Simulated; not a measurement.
# Y3I: which structure is lowest, part 3 of 3

Which of 2 starting structures gives the lowest energy for Y3I? Each is relaxed alike.

DFT PBE, scalar-relativistic, plane waves, PAW. Earlier steps stand in the parts before.

### Step 10. Relaxing cell and atoms (candidate B)

The input, input.yaml:

```yaml
crystal:
  lattice:
    - [7.1001480109, 0.0, 0.0]
    - [-3.5500740055, 6.1489085481, 0.0]
    - [0.0, 0.0, 5.698964277]
  atoms:
    - { symbol: "Y", position: [0.833, 0.666, 0.25] }
    - { symbol: "Y", position: [0.167, 0.833, 0.75] }
    - { symbol: "Y", position: [0.334, 0.167, 0.25] }
    - { symbol: "Y", position: [0.167, 0.334, 0.75] }
    - { symbol: "Y", position: [0.833, 0.167, 0.25] }
    - { symbol: "Y", position: [0.666, 0.833, 0.75] }
    - { symbol: I, position: [0.3333333333, 0.6666666667, 0.25] }
    - { symbol: I, position: [0.6666666667, 0.3333333333, 0.75] }
basis:
  ecutwfc: 420
kpoints:
  mp_grid: { grid: [6, 6, 8] }
hamiltonian:
  xc: pbe
scf:
  occupations: { method: gaussian, width: 0.1 }
output:
  forces: true
  stress: true
  eigenvalues: true
relax:
  adjacent_minimum: "off"
  f_tol: 0.01
  max_steps: 80
  cell: { stress_tol: 0.05 }
```

Launch:

```bash
> dft run input.yaml --threads 1 --pin off --max-ram 2560MiB --backend cpu --events-out ev --progress --plain --runs-dir out
```

The program printed:

```text
Warning: RAYON_NUM_THREADS=1 ignored (pool sized by the plan → 1); use --threads N
Engine: dft, x86_64-unknown-linux-gnu
Pseudopotentials: kind: paw
Pseudopotential: Y, paw, valence charge 11, recommended cutoff 420 eV (normal), Y.paw
Pseudopotential: I, paw, valence charge 17, recommended cutoff 420 eV (normal), I.paw
Functional definition: PBE
  parameter kappa = 0.804
  parameter beta = 0.06672455060314922
  exchange = pbe_x(kappa = kappa, mu = beta*pi^2/3)
  correlation = pbe_c(beta = beta)
Crystal: 8 atoms, lattice volume = 248.806 Å³
Basis set: ecut = 420 eV, 4885 PW (Γ), exchange–correlation on 96×96×80 points (8 copies of the dense FFT grid, shifted against one another)
Bands: 60, of which v1, the nominal top of the filled ones, is band 50 counted from 1 (49 counted from 0)
Symmetry: 24 space group operations
Space group: P63/mmc (ITA 194), of the structure as read, at distance tolerance 6.3e-5 Å
k-points: 35 of 288
Non-local potential: Y, projectors of the file, l = 0: 3, l = 1: 2, l = 2: 2, l = 3: 1
Non-local potential: I, projectors of the file, l = 0: 2, l = 1: 2, l = 2: 2, l = 3: 2
PAW form: soft (Blöchl's): semilocal exchange-correlation on the pseudo side does not see the compensation charge
PAW one-centre angular grid: Y, 590 points (default); XC on 64 Gauss nodes
PAW one-centre angular grid: I, 590 points (default); XC on 64 Gauss nodes
Initial density: superposition of atomic densities (neutral atoms: chi_scale 0, normalization atom), corrected by the library's trained network
Initial wavefunctions: pseudopotential atomic-orbital guess
Functional: x = pbe(κ = 0.804, μ = 0.2195149727645171), c = pbe(β = 0.06672455060314922)
SCF iter   1: F=—  HF=-38117.893413 eV  |F-HF|=—  |Δ(HF+E_count)|=         —  Δρ=3.74e-3  dr2=4.12e-2  ethr=1.77e-3  ⟨swp⟩=10.4  Hψ=9906  notcnv=0
preconditioner: auto → Kerker (q_TF=auto, 2.344 Å⁻¹)  [metal: Δε(μ)=0.006 eV  Ē_g=3.750 eV  σ=0.100 eV  W_gap=0.03  n_scr=58 (ndim 8)  ℏωp=12.5 eV  f_vac=0.000  D(μ)=12.09/eV (n_scr^D=118)]
SCF iter   2: F=—  HF=-38117.890315 eV  |F-HF|=—  |Δ(HF+E_count)|=   3.10e-3  Δρ=2.04e-3  dr2=1.46e-2  ethr=4.12e-5  ⟨swp⟩=3.1  Hψ=4304  notcnv=0  defer=3
SCF iter   3: F=—  HF=-38117.887693 eV  |F-HF|=—  |Δ(HF+E_count)|=   2.62e-3  Δρ=4.31e-4  dr2=6.73e-4  ethr=1.46e-5  ⟨swp⟩=2.0  Hψ=2510  notcnv=0  defer=3
SCF iter   4: F=—  HF=-38117.887684 eV  |F-HF|=—  |Δ(HF+E_count)|=   9.03e-6  Δρ=1.48e-4  dr2=4.86e-5  ethr=6.73e-7  ⟨swp⟩=2.6  Hψ=3329  notcnv=0  defer=3
SCF iter   5: F=—  HF=-38117.887814 eV  |F-HF|=—  |Δ(HF+E_count)|=   1.30e-4  Δρ=3.96e-5  dr2=4.77e-6  ethr=4.86e-8  ⟨swp⟩=2.9  Hψ=3926  notcnv=0  defer=3
SCF iter   6: F=—  HF=-38117.887815 eV  |F-HF|=—  |Δ(HF+E_count)|=   9.83e-7  Δρ=5.97e-6  dr2=1.81e-7  ethr=4.77e-9  ⟨swp⟩=2.0  Hψ=2551  notcnv=0  defer=3
SCF iter   7: F=-38117.887815 eV  HF=-38117.887815 eV  |F-HF|=5.60e-9  |Δ(HF+E_count)|=   1.49e-8  Δρ=1.86e-6  dr2=1.64e-8  ethr=1.00e-10  ⟨swp⟩=14.5  Hψ=9417  notcnv=0
SCF 1 converged in 7 iterations: F = -38117.887815 eV  dr2 = 1.64e-8
relax step   1: F+E_penalty+E_count = -38117.88781464 eV  Δ(F+E_penalty+E_count) = +0.000e0 eV  max|allowed force component| = 8.427e-2 eV/Å  Δτ_max = 0.0000 Å  P = -0.923 GPa  Ω = 248.806 Å³  (7 SCF iters, dr2 threshold 1.00e-7 eV, accepted)
Crystal: 8 atoms, lattice volume = 242.300 Å³
Basis set: ecut = 420 eV, 4717 PW (Γ), exchange–correlation on 96×96×80 points (8 copies of the dense FFT grid, shifted against one another)
Initial density: handed on by an earlier stage of this run
Initial wavefunctions: those handed on with the density
iter 1 solved again at ethr=2.22e-4 eV; its pass at ethr=3.10e-3 eV (dr2=2.22e-1 eV) is discarded
SCF iter   1: F=—  HF=-38117.965818 eV  |F-HF|=—  |Δ(HF+E_count)|=         —  Δρ=3.85e-3  dr2=2.24e-1  ethr=2.22e-4  ⟨swp⟩=1.3  Hψ=9856  notcnv=0
preconditioner: auto → Kerker (q_TF=auto, 2.354 Å⁻¹)  [metal: Δε(μ)=0.024 eV  Ē_g=3.714 eV  σ=0.100 eV  W_gap=0.14  n_scr=58 (ndim 8)  ℏωp=12.6 eV  f_vac=0.000  D(μ)=12.58/eV (n_scr^D=130)]
SCF iter   2: F=—  HF=-38117.935837 eV  |F-HF|=—  |Δ(HF+E_count)|=   3.00e-2  Δρ=2.29e-3  dr2=8.83e-2  ethr=2.22e-4  ⟨swp⟩=1.2  Hψ=2106  notcnv=0
SCF iter   3: F=—  HF=-38117.918019 eV  |F-HF|=—  |Δ(HF+E_count)|=   1.78e-2  Δρ=5.30e-4  dr2=8.63e-4  ethr=8.83e-5  ⟨swp⟩=2.0  Hψ=2636  notcnv=0
SCF iter   4: F=—  HF=-38117.918002 eV  |F-HF|=—  |Δ(HF+E_count)|=   1.76e-5  Δρ=1.74e-4  dr2=1.24e-4  ethr=8.63e-7  ⟨swp⟩=2.2  Hψ=2612  notcnv=0
SCF iter   5: F=—  HF=-38117.918094 eV  |F-HF|=—  |Δ(HF+E_count)|=   9.26e-5  Δρ=3.45e-5  dr2=5.53e-6  ethr=1.24e-7  ⟨swp⟩=2.0  Hψ=2697  notcnv=0
SCF iter   6: F=-38117.918094 eV  HF=-38117.918094 eV  |F-HF|=2.90e-7  |Δ(HF+E_count)|=   1.81e-8  Δρ=9.98e-6  dr2=5.27e-7  ethr=8.00e-10  ⟨swp⟩=12.4  Hψ=10158  notcnv=0
SCF 2 converged in 6 iterations: F = -38117.918094 eV  dr2 = 5.27e-7
relax step   2: F+E_penalty+E_count = -38117.91809409 eV  Δ(F+E_penalty+E_count) = -3.028e-2 eV  max|allowed force component| = 4.871e-2 eV/Å  Δτ_max = 0.0173 Å  P = +0.017 GPa  Ω = 242.300 Å³  energy of the carried Pulay correction = +3.483e-4 eV  (6 SCF iters, dr2 threshold 8.00e-7 eV, accepted)
Crystal: 8 atoms, lattice volume = 241.945 Å³
iter 1 solved again at ethr=1.09e-5 eV; its pass at ethr=3.10e-3 eV (dr2=1.09e-2 eV) is discarded
SCF iter   1: F=—  HF=-38117.922990 eV  |F-HF|=—  |Δ(HF+E_count)|=         —  Δρ=1.10e-3  dr2=1.17e-2  ethr=1.09e-5  ⟨swp⟩=3.0  Hψ=9854  notcnv=0
preconditioner: auto → Kerker (q_TF=auto, 2.355 Å⁻¹)  [metal: Δε(μ)=0.010 eV  Ē_g=3.775 eV  σ=0.100 eV  W_gap=0.05  n_scr=58 (ndim 8)  ℏωp=12.6 eV  f_vac=0.000  D(μ)=12.25/eV (n_scr^D=130)]
SCF iter   2: F=—  HF=-38117.921384 eV  |F-HF|=—  |Δ(HF+E_count)|=   1.61e-3  Δρ=5.85e-4  dr2=3.53e-3  ethr=1.09e-5  ⟨swp⟩=1.7  Hψ=2159  notcnv=0
SCF iter   3: F=—  HF=-38117.920626 eV  |F-HF|=—  |Δ(HF+E_count)|=   7.58e-4  Δρ=6.12e-5  dr2=3.10e-5  ethr=3.53e-6  ⟨swp⟩=2.0  Hψ=2407  notcnv=0
SCF iter   4: F=—  HF=-38117.920714 eV  |F-HF|=—  |Δ(HF+E_count)|=   8.83e-5  Δρ=2.05e-5  dr2=2.44e-6  ethr=3.10e-8  ⟨swp⟩=2.3  Hψ=3433  notcnv=0
SCF iter   5: F=—  HF=-38117.920714 eV  |F-HF|=—  |Δ(HF+E_count)|=   2.23e-7  Δρ=7.93e-6  dr2=4.90e-7  ethr=2.30e-10  ⟨swp⟩=10.0  Hψ=9937  notcnv=0
SCF iter   6: F=-38117.920714 eV  HF=-38117.920714 eV  |F-HF|=4.30e-9  |Δ(HF+E_count)|=   9.16e-8  Δρ=1.66e-6  dr2=1.16e-8  ethr=2.30e-10  ⟨swp⟩=4.9  Hψ=7095  notcnv=0
SCF 3 converged in 6 iterations: F = -38117.920714 eV  dr2 = 1.16e-8
relax step   3: F+E_penalty+E_count = -38117.92071370 eV  Δ(F+E_penalty+E_count) = -2.620e-3 eV  max|allowed force component| = 7.792e-3 eV/Å  Δτ_max = 0.0065 Å  P = +0.070 GPa  Ω = 241.945 Å³  energy of the carried Pulay correction = +3.676e-4 eV  (6 SCF iters, dr2 threshold 2.30e-7 eV, accepted)
Crystal: 8 atoms, lattice volume = 242.476 Å³
Basis set: ecut = 420 eV, 4753 PW (Γ), exchange–correlation on 96×96×80 points (8 copies of the dense FFT grid, shifted against one another)
iter 1 solved again at ethr=5.13e-7 eV; its pass at ethr=3.10e-3 eV (dr2=5.13e-4 eV) is discarded
SCF iter   1: F=—  HF=-38117.921246 eV  |F-HF|=—  |Δ(HF+E_count)|=         —  Δρ=3.06e-4  dr2=5.44e-4  ethr=5.13e-7  ⟨swp⟩=3.3  Hψ=10340  notcnv=0
preconditioner: auto → Kerker (q_TF=auto, 2.354 Å⁻¹)  [metal: Δε(μ)=0.004 eV  Ē_g=3.782 eV  σ=0.100 eV  W_gap=0.02  n_scr=58 (ndim 8)  ℏωp=12.6 eV  f_vac=0.000  D(μ)=12.77/eV (n_scr^D=130)]
SCF iter   2: F=—  HF=-38117.921145 eV  |F-HF|=—  |Δ(HF+E_count)|=   1.01e-4  Δρ=1.75e-4  dr2=1.74e-4  ethr=5.13e-7  ⟨swp⟩=2.0  Hψ=2319  notcnv=0
SCF iter   3: F=—  HF=-38117.921106 eV  |F-HF|=—  |Δ(HF+E_count)|=   3.82e-5  Δρ=2.74e-5  dr2=2.50e-6  ethr=1.74e-7  ⟨swp⟩=2.0  Hψ=2597  notcnv=0
SCF iter   4: F=—  HF=-38117.921205 eV  |F-HF|=—  |Δ(HF+E_count)|=   9.82e-5  Δρ=1.04e-5  dr2=3.07e-7  ethr=2.50e-9  ⟨swp⟩=2.0  Hψ=3351  notcnv=0
SCF iter   5: F=-38117.921205 eV  HF=-38117.921205 eV  |F-HF|=9.01e-9  |Δ(HF+E_count)|=   6.47e-8  Δρ=2.10e-6  dr2=1.79e-8  ethr=6.55e-11  ⟨swp⟩=8.5  Hψ=8919  notcnv=0
SCF 4 converged in 5 iterations: F = -38117.921205 eV  dr2 = 1.79e-8
relax step   4: F+E_penalty+E_count = -38117.92120458 eV  Δ(F+E_penalty+E_count) = -4.909e-4 eV  max|allowed force component| = 3.303e-3 eV/Å  Δτ_max = 0.0015 Å  P = +0.022 GPa  Ω = 242.476 Å³  energy of the carried Pulay correction = +3.388e-4 eV  (5 SCF iters, dr2 threshold 6.55e-8 eV, accepted)
Initial wavefunctions: pseudopotential atomic-orbital guess (no wavefunctions were taken with the density)
iter 1 solved again at ethr=8.46e-7 eV; its pass at ethr=3.10e-3 eV (dr2=8.46e-4 eV) is discarded
SCF iter   1: F=—  HF=-38117.920721 eV  |F-HF|=—  |Δ(HF+E_count)|=         —  Δρ=9.18e-5  dr2=5.03e-7  ethr=8.46e-7  ⟨swp⟩=4.1  Hψ=14976  notcnv=0
eigensolver tolerance schedule: the retry pair's looser diagonalisation over-reported the residual by 1682.06 of it (diagonalisation noise at 0.85 of the residual, at the tolerance the schedule requests for it); recorded, not acted on — ethr = c·dr2/N_el stays at c = 1.0e-1
preconditioner: auto → Kerker (q_TF=auto, 2.354 Å⁻¹)  [metal: Δε(μ)=0.010 eV  Ē_g=3.769 eV  σ=0.100 eV  W_gap=0.05  n_scr=58 (ndim 8)  ℏωp=12.6 eV  f_vac=0.000  D(μ)=12.82/eV (n_scr^D=130)]
SCF iter   2: F=—  HF=-38117.920811 eV  |F-HF|=—  |Δ(HF+E_count)|=   9.01e-5  Δρ=4.65e-5  dr2=1.38e-7  ethr=5.03e-10  ⟨swp⟩=4.0  Hψ=5144  notcnv=0
SCF iter   3: F=—  HF=-38117.920842 eV  |F-HF|=—  |Δ(HF+E_count)|=   3.07e-5  Δρ=1.13e-6  dr2=1.22e-9  ethr=1.38e-10  ⟨swp⟩=2.0  Hψ=2340  notcnv=0
SCF iter   4: F=—  HF=-38117.920842 eV  |F-HF|=—  |Δ(HF+E_count)|=   9.31e-9  Δρ=3.12e-7  dr2=2.50e-10  ethr=1.00e-12  ⟨swp⟩=11.7  Hψ=9302  notcnv=0
SCF iter   5: F=-38117.920842 eV  HF=-38117.920842 eV  |F-HF|=7.28e-12  |Δ(HF+E_count)|=  9.46e-11  Δρ=6.60e-8  dr2=1.88e-11  ethr=1.00e-12  ⟨swp⟩=5.0  Hψ=7106  notcnv=0
SCF 5 converged in 5 iterations: F = -38117.920842 eV  dr2 = 1.88e-11
relax step   5: F+E_penalty+E_count = -38117.92084200 eV  Δ(F+E_penalty+E_count) = +3.626e-4 eV  max|allowed force component| = 3.256e-3 eV/Å  Δτ_max = 0.0000 Å  P = +0.023 GPa  Ω = 242.476 Å³  stress off target by 4.17e-2 GPa  SCF on the basis re-selected at this cell (its energy is not comparable with the rows above)  (5 SCF iters)
basis re-selected at this cell: Δ(F+E_penalty+E_count) = +3.626e-4 eV, ΔP = +0.000 GPa vs the last step (what re-selecting the basis moved, of the pressure what is left beyond the Pulay correction that the steps carried, after the strain that the cell walked since its last selection, with what the two solves' SCF thresholds leave and, on support functions, any second-order correction that the steps lacked; it is no measure of the basis error at this ecutwfc). This SCF's stress stands 4.17e-2 GPa from its target on what of the cell is left free (relax.cell.stress_tol is 5.00e-2 GPa) and its largest allowed force component is 3.26e-3 eV/Å (relax.f_tol is 1.00e-2 eV/Å): within both
SCF converged after 5 iterations
Free energy (F): -38117.920842 eV
Harris-Foulkes:  -38117.920842 eV  (|F-HF|=7.28e-12)
Internal energy: -38117.856762 eV  (E = F + TS)
E sigma→0 (E₀):  -38117.888802 eV
Entropy (-TS):   -0.064080 eV (-8.010 meV/atom)
Fermi energy:    11.083360 eV
--- Per-component energies (eV) ---
  E_band       = -1316.193900
  E_kinetic    = 2212.954635
  E_local      = -7069.430148  (includes V_loc(G=0)·N_el)
  E_nonlocal   = 120.109216
  E_hartree    = 3011.960381
  E_xc         = -1296.818034
  E_vxc        = -1453.023801  (∫ρ·V_xc dr)
  E_paw        = -26583.848124  (= ΣΔE_a)
  E_vpaw       = -1150.724410  (= ΣTr[D̂ρ^β])
  E_aug_tail   = -0.000005  (compensation charges beyond the density's cutoff)
  E_ewald      = -8512.784685
  E_smearing   = -0.064080  (= −TS)
  E_closure    = -0.000000  (closes the sum)
  Σ components = -38117.920842   (vs F -38117.920842, Δ=0.00e0)
--- Forces (eV/Å), atoms counted from 1 ---
  atom   1  Y     -0.00000000     0.00325619    -0.00000000
  atom   2  Y     -0.00281994     0.00162809     0.00000000
  atom   3  Y     -0.00281994    -0.00162809    -0.00000000
  atom   4  Y      0.00000000    -0.00325619     0.00000000
  atom   5  Y      0.00281994    -0.00162809    -0.00000000
  atom   6  Y      0.00281994     0.00162809     0.00000000
  atom   7  I      0.00000000    -0.00000000     0.00000000
  atom   8  I      0.00000000     0.00000000    -0.00000000
  max |Σ_I F_I| component: 1.30e-18 eV/Å
--- Stress (GPa, compression-positive) ---
        0.012915      -0.000000       0.000000
       -0.000000       0.012915       0.000000
        0.000000       0.000000       0.041743
  P = ⅓ Tr σ = 0.0225 GPa (0.225 kbar)
--- Band table (eV; the first three rows and the last of 35) ---
  k-point 0: bands = ["-36.2891", "-36.2891", "-36.2891", "-36.2891", "-36.2778", "-36.2778", "-36.2778", "-36.2778", "-36.2745", "-36.2744", "-31.8182", "-31.7594", "-31.7580", "-31.7580", "-31.7295", "-31.7295", "-12.0724", "-12.0592", "-12.0231", "-12.0231", "-11.9638", "-11.9638", "-11.9461", "-11.8822", "-11.8822", "-11.8336", "-11.6782", "-11.6549", "-11.6549", "-11.5934", "-11.5241", "-11.5241", "-11.5097", "-11.5097", "-3.8636", "-3.7212", "5.5912", "5.5956", "5.5956", "6.0095", "6.0095", "6.1310", "7.7139", "9.2193", "9.9508", "9.9508", "10.1215", "10.1215", "10.2509", "10.2509", "10.2908", "10.3094", "11.7927", "11.8606", "12.1576", "12.1576", "12.3175", "12.9870", "12.9870", "13.4277"]
  k-point 1: bands = ["-36.2891", "-36.2891", "-36.2891", "-36.2891", "-36.2779", "-36.2779", "-36.2778", "-36.2778", "-36.2745", "-36.2744", "-31.8160", "-31.7616", "-31.7569", "-31.7569", "-31.7306", "-31.7306", "-12.0669", "-12.0575", "-12.0407", "-12.0407", "-11.9768", "-11.9768", "-11.9386", "-11.8532", "-11.8532", "-11.8278", "-11.6843", "-11.6521", "-11.6521", "-11.6103", "-11.5239", "-11.5239", "-11.5104", "-11.5104", "-3.8534", "-3.7232", "5.5777", "5.6209", "5.6209", "5.9639", "6.0232", "6.0232", "7.9959", "9.1652", "9.6408", "9.6408", "9.9790", "9.9790", "10.3701", "10.3702", "10.8119", "10.8119", "11.7494", "11.8394", "11.9163", "11.9163", "12.4058", "13.0155", "13.0155", "13.2923"]
  k-point 2: bands = ["-36.2891", "-36.2891", "-36.2891", "-36.2891", "-36.2778", "-36.2778", "-36.2778", "-36.2778", "-36.2744", "-36.2744", "-31.8096", "-31.7680", "-31.7538", "-31.7538", "-31.7336", "-31.7336", "-12.0664", "-12.0664", "-12.0553", "-12.0530", "-12.0083", "-12.0083", "-11.9130", "-11.8113", "-11.7951", "-11.7951", "-11.7014", "-11.6572", "-11.6501", "-11.6501", "-11.5232", "-11.5232", "-11.5127", "-11.5127", "-3.8270", "-3.7300", "5.5343", "5.6890", "5.6942", "5.6942", "6.0411", "6.0411", "8.5664", "9.1078", "9.3056", "9.3056", "10.0069", "10.0069", "10.5465", "10.5532", "11.2914", "11.2914", "11.3976", "11.3976", "11.4773", "11.8296", "12.6679", "13.0357", "13.2020", "13.2020"]
  k-point 34: bands = ["-36.2890", "-36.2890", "-36.2890", "-36.2890", "-36.2778", "-36.2778", "-36.2778", "-36.2778", "-36.2744", "-36.2744", "-31.7670", "-31.7670", "-31.7658", "-31.7658", "-31.7437", "-31.7437", "-12.0577", "-12.0577", "-11.9926", "-11.9926", "-11.9206", "-11.9206", "-11.8420", "-11.8420", "-11.7530", "-11.7530", "-11.7168", "-11.7168", "-11.6796", "-11.6796", "-11.6618", "-11.6618", "-11.5488", "-11.5488", "-3.7090", "-3.7090", "5.0746", "5.0746", "5.4903", "5.4903", "5.9938", "5.9938", "9.3725", "9.3725", "10.4291", "10.4291", "10.9869", "10.9869", "11.1107", "11.1107", "11.4792", "11.4792", "11.9384", "11.9384", "12.0191", "12.0191", "12.1945", "12.1945", "12.2685", "12.2685"]
--- Relaxed structure (4 steps of the walk, 4 accepted, 1 SCFs on fresh bases) ---
  F+E_penalty+E_count = -38117.92084200 eV   max|allowed force component| = 3.256e-3 eV/Å   (the final SCF, on the basis selected at the relaxed cell)
  cell:  # Å, volume = 242.4757 Å³
    - [6.984322312294877, 2.8396673736397727e-11, -1.2041709722681935e-18]
    - [-3.4921611561720303, 6.048600550651636, 6.020854861383374e-19]
    - [-9.66532999566243e-19, 6.980330000605781e-34, 5.7396977392793485]
  atoms:
    - { symbol: Y, position: [0.833993846569145, 0.6679876931382902, 0.25] }
    - { symbol: Y, position: [0.1660061534308549, 0.8339938465691451, 0.75] }
    - { symbol: Y, position: [0.3320123068617098, 0.16600615343085492, 0.25] }
    - { symbol: Y, position: [0.16600615343085492, 0.33201230686170985, 0.75] }
    - { symbol: Y, position: [0.8339938465691452, 0.1660061534308549, 0.25] }
    - { symbol: Y, position: [0.6679876931382902, 0.8339938465691451, 0.75] }
    - { symbol: I, position: [0.3333333333333333, 0.6666666666666669, 0.25] }
    - { symbol: I, position: [0.6666666666666667, 0.33333333333333337, 0.75] }
```

Run time: 53 s. Hardware: 1 thread of AMD EPYC 9R45 (Zen 5), shared host; peak memory 0.76 GiB.

The steps of the relaxation:

| step | energy from step 1 (eV/cell) | largest force component (eV/Å) | pressure (GPa) | volume (Å³) |
| --- | --- | --- | --- | --- |
| 1 | 0.0000 | 0.0843 | -0.92 | 248.81 |
| 2 | -0.0303 | 0.0487 | 0.02 | 242.30 |
| 3 | -0.0329 | 0.0078 | 0.07 | 241.94 |
| 4 | -0.0334 | 0.0033 | 0.02 | 242.48 |
| 5 | -0.0330 | 0.0033 | 0.02 | 242.48 |

Step 1 is the start. Step 5 repeats the geometry before it on a plane-wave basis chosen anew for that cell, so its energy need not be comparable with the rows above.

|  | before | after | change |
| --- | --- | --- | --- |
| a (Å) | 7.100 | 6.984 | -1.6 % |
| b (Å) | 7.100 | 6.984 | -1.6 % |
| c (Å) | 5.699 | 5.740 | +0.7 % |
| volume (Å³/atom) | 31.10 | 30.31 | -2.5 % |
| shortest distance (Å) | 3.508 | 3.478 | -0.8 % |
| space group (0.01 Å) | P6_3/mmc | P6_3/mmc | same |

The run keeps the 24 symmetry operations of the start, so it could not have lowered the symmetry.

### Step 11. Results

What follows sums up all 3 parts.

Formation energies count from the elements, computed with the same settings in runs not shown here.

Rows marked E are candidates relaxed earlier by the same steps.

```
candidate                                   start  space group at the end  atoms  volume (Å³/atom)  energy above the lowest (meV/atom)  gap on the mesh (eV)  formation energy (eV/atom)
        A               A15 type (Pm-3n, No. 223)                   Pm-3n      8             30.92                                 0.0                  0.00                      -0.071
        B  Ni3Sn (D0_19) type (P6_3/mmc, No. 194)                P6_3/mmc      8             30.31                                64.1                  0.00                      -0.007
       E1         anti-ReO3 type (Pm-3m, No. 221)                   Pm-3m      4             47.14                               852.8                  0.00                      +0.782
```

**Reading.** A (Pm-3n) is lowest, 64 meV/atom under B. The ranking holds among these candidates alone. With -0.07 eV/atom the lowest lies under the elements, which doesn't yet make it stable against other compounds of them. Spin-orbit coupling is left out for I.
